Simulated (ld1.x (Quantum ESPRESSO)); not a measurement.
# Pseudopotential generation for F: PAW, PBE

Do these settings give a usable potential? It is generated, then checked for transferability, scattering, ghosts and hardness.

Method: ld1.x (Quantum ESPRESSO) 7.5, PBE, scalar-relativistic.

## 1. Settings

The settings as typed:

| Item | Value |
| --- | --- |
| element | fluorine (F, Z = 9) |
| type | PAW |
| frozen core | [He] |
| valence charge | 7 |
| reference configuration | 2s2 2p3.5 (charge +1.5) |
| partial waves | 2s (bound): rcut 0.44, rcutus 0.60 bohr; 2s channel at -3.45 Ry: rcut 0.44, rcutus 0.60 bohr; 2p (bound): rcut 0.88, rcutus 1.20 bohr; 2p channel at 0.2 Ry: rcut 0.88, rcutus 1.20 bohr; 3d channel at 0.45 Ry: rcut 0.88, rcutus 1.00 bohr; 3d channel at 2.45 Ry: rcut 0.88, rcutus 1.00 bohr |
| local potential | all-electron potential smoothed inside 1.08 bohr (lloc = -1) |
| core correction | Bessel-smoothed model core inside 0.60 bohr |
| augmentation charge | BESSEL, radius 0.48 bohr |

## 2. Generating the potential

Contents of F.in:

```
 &input
   title='F', zed=9., rel=1, dft='PBE', iswitch=3,
   config='[He] 2s2 2p3.5 3d-2',
   nld=3, rlderiv=1.30, eminld=-6.0, emaxld=5.0, deld=0.02
 /
 &inputp
   pseudotype=3, lpaw=.true., tm=.true., lloc=-1, rcloc=1.08,
   nlcc=.true., new_core_ps=.true., rcore=0.60,
   which_augfun='BESSEL', rmatch_augfun=0.48,
   file_pseudopw='F.UPF', file_wfcaegen='ae.wfc', file_wfcncgen='nc.wfc', file_beta='beta', file_chi='chi', file_wfcusgen='us.wfc'
 /
6
2S  1  0   2.00   0.00  0.44  0.60  0.0
2S  1  0   0.00  -3.45  0.44  0.60  0.0
2P  2  1   3.50   0.00  0.88  1.20  0.0
2P  2  1   0.00   0.20  0.88  1.20  0.0
3D  3  2  -2.00   0.45  0.88  1.00  0.0
3D  3  2  -2.00   2.45  0.88  1.00  0.0
 &test
   configts(1)='2s2 2p3.5'
 /
```

Run with:

```bash
$ ld1.x < F.in > F.out
```

What the program wrote to F.out (without the banner and most projector matrices):

```text
     Program LD1 v.7.5
     --------------------------- All-electron run ----------------------------

     F
     scalar relativistic calculation

     atomic number is  9.00
     dft =PBE   lsd =0 sic =0 latt =0  beta=0.20 tr2=1.0E-14
     Exchange-correlation= PBE
                           (   1   4   3   4   0   0   0)
     mesh =1105 r(mesh) =  99.76081 a.u. xmin = -7.00 dx = 0.01250
     1 Ry =  13.60569312 eV, c = 137.03599908

     n l     nl                  e(Ry)          e(Ha)          e(eV)
     1 0     1S 1( 2.00)       -51.1954       -25.5977      -696.5489
     2 0     2S 1( 2.00)        -4.2143        -2.1072       -57.3388
     2 1     2P 1( 3.50)        -2.8115        -1.4057       -38.2519

     final scf error:  4.7E-15 reached in  19 iterations

     Etot =    -196.843756 Ry,     -98.421878 Ha,   -2678.195741 eV

     Ekin =     196.769924 Ry,      98.384962 Ha,    2677.191201 eV
     Encl =    -456.326214 Ry,    -228.163107 Ha,   -6208.634435 eV
     Eh   =      81.530568 Ry,      40.765284 Ha,    1109.279885 eV
     Exc  =     -18.818034 Ry,      -9.409017 Ha,    -256.032392 eV

     normalization and overlap integrals

     s(1S/1S) =  1.000000  <r> =   0.1762  <r2> =    0.0419  r(max) =   0.1139
     s(2S/2S) =  1.000000  <r> =   0.9396  <r2> =    1.0583  r(max) =   0.7429
     s(2P/2P) =  1.000000  <r> =   0.9368  <r2> =    1.1149  r(max) =   0.6638

     ------------------------ End of All-electron run ------------------------

     --------------------- Generating PAW atomic setup --------------------

      Generating local potential from pseudized AE potential:
      Matching radius rcloc =   1.0800

      Local pseudo, rcloc= 1.081 Estimated cut-off energy=    20.01 Ry

      Computing core charge for nlcc:

       r > 0.60 : true rho core
      Core charge pseudized with two Bessel functions
      Integrated core pseudo-charge :   0.23
      Wfc-us  2S rcutus= 0.593  Estimated cut-off energy=   119.14 Ry
      Wfc-us  2S rcutus= 0.593  Estimated cut-off energy=   120.14 Ry
      Wfc-us  2P rcutus= 1.195  Estimated cut-off energy=    55.55 Ry
      Wfc-us  2P rcutus= 1.195  Estimated cut-off energy=    90.80 Ry
      Wfc-us  3D rcutus= 1.003  Estimated cut-off energy=   103.13 Ry
      Wfc-us  3D rcutus= 1.003  Estimated cut-off energy=   105.26 Ry

     Required augmentation: BESSEL   radius:    0.480000
     Suggested rho cutoff for augmentation: 420.92 Ry

     Estimated PAW energy =  -56.432669 Ryd

     The PAW screened D coefficients
     0.75035     0.88605     0.00000     0.00000     0.00000     0.00000
     0.88605     1.04489     0.00000     0.00000     0.00000     0.00000
     0.00000     0.00000    -1.92533    -1.21931     0.00000     0.00000
     0.00000     0.00000    -1.21931    -0.91554     0.00000     0.00000
     0.00000     0.00000     0.00000     0.00000    -0.15184    -0.16546
     0.00000     0.00000     0.00000     0.00000    -0.16546    -0.17845

     The PAW descreened D coefficients (US)
     1.01468     1.18143     0.00000     0.00000     0.00000     0.00000
     1.18143     1.37464     0.00000     0.00000     0.00000     0.00000
     0.00000     0.00000     1.56986     0.97400     0.00000     0.00000
     0.00000     0.00000     0.97400     0.45536     0.00000     0.00000
     0.00000     0.00000     0.00000     0.00000    -0.18988    -0.19525
     0.00000     0.00000     0.00000     0.00000    -0.19525    -0.19878

     ------------------- End of pseudopotential generation -------------------

     [... the all-electron block is printed once more ...]


     Computing logarithmic derivative in   1.29569
     Computing logarithmic derivative in   1.29569
     Computing the partial wave expansion
     R is outside the sphere for l=    0 j= 0.00
     R is outside the sphere for l=    0 j= 0.00
     R is outside the sphere for l=    1 j= 0.00
     R is outside the sphere for l=    1 j= 0.00
     R is outside the sphere for l=    2 j= 0.00
     R is outside the sphere for l=    2 j= 0.00

     ---------------------- Testing the pseudopotential ----------------------

     F
     scalar relativistic calculation

     atomic number is  9.00   valence charge is  7.00
     dft = SLA  PW   PBX  PBC   lsd =0 sic =0 latt =0  beta=0.20 tr2=1.0E-14
     mesh =1105 r(mesh) =  99.76081 xmin = -7.00 dx = 0.01250

     n l     nl             e AE (Ry)        e PS (Ry)    De AE-PS (Ry)
     1 0     2S   1( 2.00)       -4.21432       -4.21435        0.00003
     2 1     2P   1( 3.50)       -2.81146       -2.81148        0.00001

     eps = 9.5E-18  iter =  4

     Etot =    -196.843756 Ry,     -98.421878 Ha,   -2678.195741 eV
     Etotps =   -56.432724 Ry,     -28.216362 Ha,    -767.806323 eV

     Ekin =      47.785409 Ry,      23.892705 Ha,     650.153612 eV
     Encl =    -114.932272 Ry,     -57.466136 Ha,   -1563.733226 eV
     Ehrt =      29.532159 Ry,      14.766080 Ha,     401.805495 eV
     Ecxc =     -18.818020 Ry,      -9.409010 Ha,    -256.032204 eV
     (Ecc =      -0.335395 Ry,      -0.167698 Ha,      -4.563285 eV)

     ---------------------- End of pseudopotential test ----------------------
```

It took 2.4 s on 1 thread, shared host. This counts the later configuration tests of the new file too.

Partial waves on a coarse radial grid (AE all-electron, PS pseudo):

| r (bohr) | 2p AE | 2p PS |
| --- | --- | --- |
| 0.060 | 0.0669 | 0.0145 |
| 0.120 | 0.2080 | 0.0572 |
| 0.180 | 0.3690 | 0.1248 |
| 0.240 | 0.5227 | 0.2129 |
| 0.300 | 0.6566 | 0.3153 |
| 0.360 | 0.7664 | 0.4254 |
| 0.420 | 0.8521 | 0.5361 |
| 0.480 | 0.9149 | 0.6408 |
| 0.540 | 0.9567 | 0.7338 |
| 0.600 | 0.9804 | 0.8106 |
| 0.660 | 0.9886 | 0.8685 |
| 0.720 | 0.9842 | 0.9061 |
| 0.780 | 0.9698 | 0.9242 |
| 0.840 | 0.9474 | 0.9243 |
| 0.900 | 0.9189 | 0.9096 |
| 0.960 | 0.8860 | 0.8837 |
| 1.020 | 0.8500 | 0.8501 |
| 1.080 | 0.8119 | 0.8123 |
| 1.140 | 0.7726 | 0.7727 |
| 1.200 | 0.7328 | 0.7328 |
| 1.260 | 0.6931 | 0.6931 |
| 1.320 | 0.6539 | 0.6539 |
| 1.380 | 0.6155 | 0.6155 |
| 1.440 | 0.5783 | 0.5783 |
| 1.500 | 0.5423 | 0.5423 |
| 1.560 | 0.5078 | 0.5078 |

## 3. Testing the new file in other configurations

Contents of F.test.in:

```
 &input
   title='F', zed=9., rel=1, dft='PBE', iswitch=2,
   config='[He] 2s2 2p3.5 3d-2'
 /
 &test
   file_pseudo='F.UPF', nconf=8,
   configts(1)='2s2 2p3.5',
   configts(2)='2s2 2p5',
   configts(3)='2s2 2p4',
   configts(4)='2s2 2p3',
   configts(5)='2s2 2p2',
   configts(6)='2s1 2p5',
   configts(7)='2s2 2p1',
   configts(8)='2s1 2p6'
 /
```

Run with:

```bash
$ ld1.x < F.test.in > F.test.out
```

F.test.out, the pseudopotential blocks:

```text
     ---------------------- Testing the pseudopotential ----------------------

     F
     scalar relativistic calculation

     atomic number is  9.00   valence charge is  7.00
     dft =SLA  PW   PBX  PBC   lsd =0 sic =0 latt =0  beta=0.20 tr2=1.0E-14
     mesh =1105 r(mesh) =  99.76081 xmin = -7.00 dx = 0.01250

     n l     nl             e AE (Ry)        e PS (Ry)    De AE-PS (Ry)
     1 0     2S   1( 2.00)       -4.21432       -4.21435        0.00003
     2 1     2P   1( 3.50)       -2.81146       -2.81148        0.00001

     eps = 9.6E-18  iter =  4

     Etot =    -196.843756 Ry,     -98.421878 Ha,   -2678.195742 eV
     Etotps =   -56.432724 Ry,     -28.216362 Ha,    -767.806323 eV

     Ekin =      47.785409 Ry,      23.892705 Ha,     650.153612 eV
     Encl =    -114.932272 Ry,     -57.466136 Ha,   -1563.733226 eV
     Ehrt =      29.532159 Ry,      14.766080 Ha,     401.805495 eV
     Ecxc =     -18.818020 Ry,      -9.409010 Ha,    -256.032204 eV
     (Ecc =      -0.335395 Ry,      -0.167698 Ha,      -4.563285 eV)

     ---------------------- End of pseudopotential test ----------------------

     ---------------------- Testing the pseudopotential ----------------------

     F
     [...]
     n l     nl             e AE (Ry)        e PS (Ry)    De AE-PS (Ry)
     1 0     2S   1( 2.00)       -2.19758       -2.19744       -0.00014
     2 1     2P   1( 5.00)       -0.81670       -0.81678        0.00009

     eps = 9.7E-15  iter =  9

     Etot =    -199.489330 Ry,     -99.744665 Ha,   -2714.190600 eV
     Etotps =   -59.078530 Ry,     -29.539265 Ha,    -803.804353 eV
     dEtot_ae =      -2.645573 Ry
     dEtot_ps =      -2.645806 Ry,   Delta E=       0.000233 Ry

     [...]
     ---------------------- End of pseudopotential test ----------------------

     ---------------------- Testing the pseudopotential ----------------------

     F
     [...]
     n l     nl             e AE (Ry)        e PS (Ry)    De AE-PS (Ry)
     1 0     2S   1( 2.00)       -3.48292       -3.48284       -0.00008
     2 1     2P   1( 4.00)       -2.08065       -2.08069        0.00004

     eps = 3.7E-17  iter =  9

     Etot =    -198.064175 Ry,     -99.032087 Ha,   -2694.800379 eV
     Etotps =   -57.653217 Ry,     -28.826609 Ha,    -784.411984 eV
     dEtot_ae =      -1.220418 Ry
     dEtot_ps =      -1.220494 Ry,   Delta E=       0.000075 Ry

     [...]
     ---------------------- End of pseudopotential test ----------------------

     ---------------------- Testing the pseudopotential ----------------------

     F
     [...]
     n l     nl             e AE (Ry)        e PS (Ry)    De AE-PS (Ry)
     1 0     2S   1( 2.00)       -4.99731       -4.99754        0.00023
     2 1     2P   1( 3.00)       -3.60167       -3.60170        0.00003

     eps = 1.2E-15  iter =  9

     Etot =    -195.242940 Ry,     -97.621470 Ha,   -2656.415526 eV
     Etotps =   -54.831829 Ry,     -27.415914 Ha,    -746.025034 eV
     dEtot_ae =       1.600816 Ry
     dEtot_ps =       1.600895 Ry,   Delta E=      -0.000079 Ry

     [...]
     ---------------------- End of pseudopotential test ----------------------

     ---------------------- Testing the pseudopotential ----------------------

     F
     [...]
     n l     nl             e AE (Ry)        e PS (Ry)    De AE-PS (Ry)
     1 0     2S   1( 2.00)       -6.70364       -6.70477        0.00114
     2 1     2P   1( 2.00)       -5.34782       -5.34811        0.00029

     eps = 7.9E-15  iter =  9

     Etot =    -190.786158 Ry,     -95.393079 Ha,   -2595.777923 eV
     Etotps =   -50.374734 Ry,     -25.187367 Ha,    -685.383167 eV
     dEtot_ae =       6.057598 Ry
     dEtot_ps =       6.057990 Ry,   Delta E=      -0.000392 Ry

     [...]
     ---------------------- End of pseudopotential test ----------------------

     ---------------------- Testing the pseudopotential ----------------------

     F
     [...]
     n l     nl             e AE (Ry)        e PS (Ry)    De AE-PS (Ry)
     1 0     2S   1( 1.00)       -3.49542       -3.49535       -0.00007
     2 1     2P   1( 5.00)       -2.08974       -2.08987        0.00013

     eps = 5.1E-15  iter =  9

     Etot =    -196.660171 Ry,     -98.330085 Ha,   -2675.697933 eV
     Etotps =   -56.249446 Ry,     -28.124723 Ha,    -765.312703 eV
     dEtot_ae =       0.183586 Ry
     dEtot_ps =       0.183278 Ry,   Delta E=       0.000308 Ry

     [...]
     ---------------------- End of pseudopotential test ----------------------

     ---------------------- Testing the pseudopotential ----------------------

     F
     [...]
     n l     nl             e AE (Ry)        e PS (Ry)    De AE-PS (Ry)
     1 0     2S   1( 2.00)       -8.57765       -8.58056        0.00291
     2 1     2P   1( 1.00)       -7.29740       -7.29805        0.00065

     eps = 7.5E-16  iter =  9

     Etot =    -184.479831 Ry,     -92.239915 Ha,   -2509.975963 eV
     Etotps =   -44.067686 Ry,     -22.033843 Ha,    -599.571417 eV
     dEtot_ae =      12.363926 Ry
     dEtot_ps =      12.365038 Ry,   Delta E=      -0.001112 Ry

     [...]
     ---------------------- End of pseudopotential test ----------------------

     ---------------------- Testing the pseudopotential ----------------------

     F
     [...]
     n l     nl             e AE (Ry)        e PS (Ry)    De AE-PS (Ry)
     1 0     2S   1( 1.00)       -2.23280       -2.23270       -0.00010
     2 1     2P   1( 6.00)       -0.84819       -0.84826        0.00006

     eps = 1.6E-15  iter =  9

     Etot =    -198.106554 Ry,     -99.053277 Ha,   -2695.376983 eV
     Etotps =   -57.696002 Ry,     -28.848001 Ha,    -784.994091 eV
     dEtot_ae =      -1.262798 Ry
     dEtot_ps =      -1.263278 Ry,   Delta E=       0.000480 Ry

     [...]
     ---------------------- End of pseudopotential test ----------------------
```

The tests as a table, with energies relative to 2s2 2p3.5.

```tsv
valence configuration	charge	ΔE all-electron (eV)	error AE − PS (meV)
2s2 2p5	0	-35.995	+3.2
2s2 2p4	+1	-16.605	+1.0
2s2 2p3	+2	21.780	-1.1
2s2 2p2	+3	82.418	-5.3
2s1 2p5	+1	2.498	+4.2
2s2 2p1	+4	168.220	-15
2s1 2p6	0	-17.181	+6.5
```

## 4. Scattering by logarithmic derivatives

Taken from the files of the generation run. The phase is arctan(r·u′/u) with u = r·R, unwrapped, with energies in Ry. A pole is an energy at which the radial function vanishes at the test radius. The pseudo phase is shifted by a multiple of π to meet the all-electron one at the reference energy. Levels narrower than the energy grid can be missing from the poles. The last column is the largest difference on the grid between −1 and +1 Ry.

| channel | radius (bohr) | reference (Ry) | poles AE | poles PS | window around the reference with phases within 0.05 rad (Ry) | largest difference near zero (rad) |
| --- | --- | --- | --- | --- | --- | --- |
| s | 1.30 | -4.21 | -1.82 | -1.82 | the whole range | 0.000 |
| p | 1.30 | -2.81 | -0.88 | -0.88 | the whole range | 0.000 |
| d | 1.30 | 0.45 | none | none | the whole range | 0.000 |

Phases (rad) along the scan:

| E (Ry) | s AE | s PS | p AE | p PS |
| --- | --- | --- | --- | --- |
| -6.00 | 0.653 | 0.653 | 1.087 | 1.087 |
| -5.48 | 0.280 | 0.280 | 1.020 | 1.020 |
| -4.96 | -0.305 | -0.306 | 0.916 | 0.916 |
| -4.44 | -0.841 | -0.841 | 0.742 | 0.742 |
| -3.92 | -1.155 | -1.155 | 0.410 | 0.410 |
| -3.40 | -1.331 | -1.331 | -0.198 | -0.198 |
| -2.88 | -1.440 | -1.440 | -0.835 | -0.835 |
| -2.36 | -1.515 | -1.515 | -1.199 | -1.198 |
| -1.84 | -1.569 | -1.569 | -1.389 | -1.389 |
| -1.32 | -1.613 | -1.613 | -1.504 | -1.504 |
| -0.80 | -1.648 | -1.649 | -1.581 | -1.581 |
| -0.28 | -1.680 | -1.680 | -1.639 | -1.639 |
| 0.24 | -1.708 | -1.709 | -1.686 | -1.686 |
| 0.76 | -1.736 | -1.736 | -1.727 | -1.727 |
| 1.28 | -1.762 | -1.763 | -1.766 | -1.766 |
| 1.80 | -1.789 | -1.790 | -1.804 | -1.804 |
| 2.32 | -1.817 | -1.819 | -1.843 | -1.843 |
| 2.84 | -1.848 | -1.849 | -1.886 | -1.886 |
| 3.36 | -1.881 | -1.883 | -1.934 | -1.934 |
| 3.88 | -1.919 | -1.922 | -1.991 | -1.991 |
| 4.40 | -1.964 | -1.967 | -2.061 | -2.060 |
| 4.92 | -2.017 | -2.021 | -2.150 | -2.148 |

## 5. Cutoff and ghost test in a Bessel basis

A separate test, outside the generator: the pseudo-atom's Hamiltonian at the reference potential is diagonalised in spherical Bessel functions j_l(qr) that vanish at 20 bohr, with q² up to the cutoff.

All-electron valence levels (Ry): 2s -4.2143, 2p -2.8115. The lowest levels of each channel (Ry) by cutoff; the last column sums, over occupied levels, occupation times the distance from the level at 400 Ry. A positive value at high cutoff is not a bound level.

| cutoff (Ry) | s #1 | p #1 | d #1 | f #1 | Σ f·Δε (mRy) |
| --- | --- | --- | --- | --- | --- |
| 8 | -3.8143 | -1.5961 | -0.3041 | -0.1378 | 5053.9 |
| 21 | -3.9308 | -2.5438 | -0.3069 | -0.1378 | 1503.7 |
| 45 | -4.0752 | -2.8065 | -0.3076 | -0.1378 | 295.6 |
| 70 | -4.1803 | -2.8110 | -0.3077 | -0.1378 | 69.8 |
| 100 | -4.2099 | -2.8114 | -0.3078 | -0.1378 | 9.1 |
| 120 | -4.2133 | -2.8114 | -0.3078 | -0.1378 | 2.2 |
| 180 | -4.2139 | -2.8115 | -0.3078 | -0.1378 | 0.9 |
| 230 | -4.2142 | -2.8115 | -0.3078 | -0.1378 | 0.2 |
| 400 | -4.2143 | -2.8115 | -0.3078 | -0.1378 | 0.0 |

The sum stays within 10 mRy from 100 Ry and within 1 mRy from 180 Ry. The sum leaves out empty levels, which can need more. Ghost test: no level below the all-electron spectrum of its channel (s, p, d, f tested).

## 6. What came out

```
                                                quantity                 value
               cutoffs for 10 and 1 mRy, occupied levels     100 Ry and 180 Ry
                                            bound ghosts            none found
                            largest test error (AE − PS)  -15 meV, for 2s2 2p1
largest phase difference near zero energy, channels read             0.000 rad
         lowest eigenvalue of the overlap (Bessel basis)             0.687 (s)
```

By total energies transferability is good: the largest error is 15 meV on 168.2 eV, for 2s2 2p1. By its cutoff, 100 Ry for the looser tolerance, it is hard. The slowest occupied level is 2s: taken alone it needs 140 Ry to come within 1 mRy, against 55 Ry for 2p. The Bessel-basis test finds no level below the valence levels. Near zero energy the phases of the channels with partial waves agree within 0.001 rad.
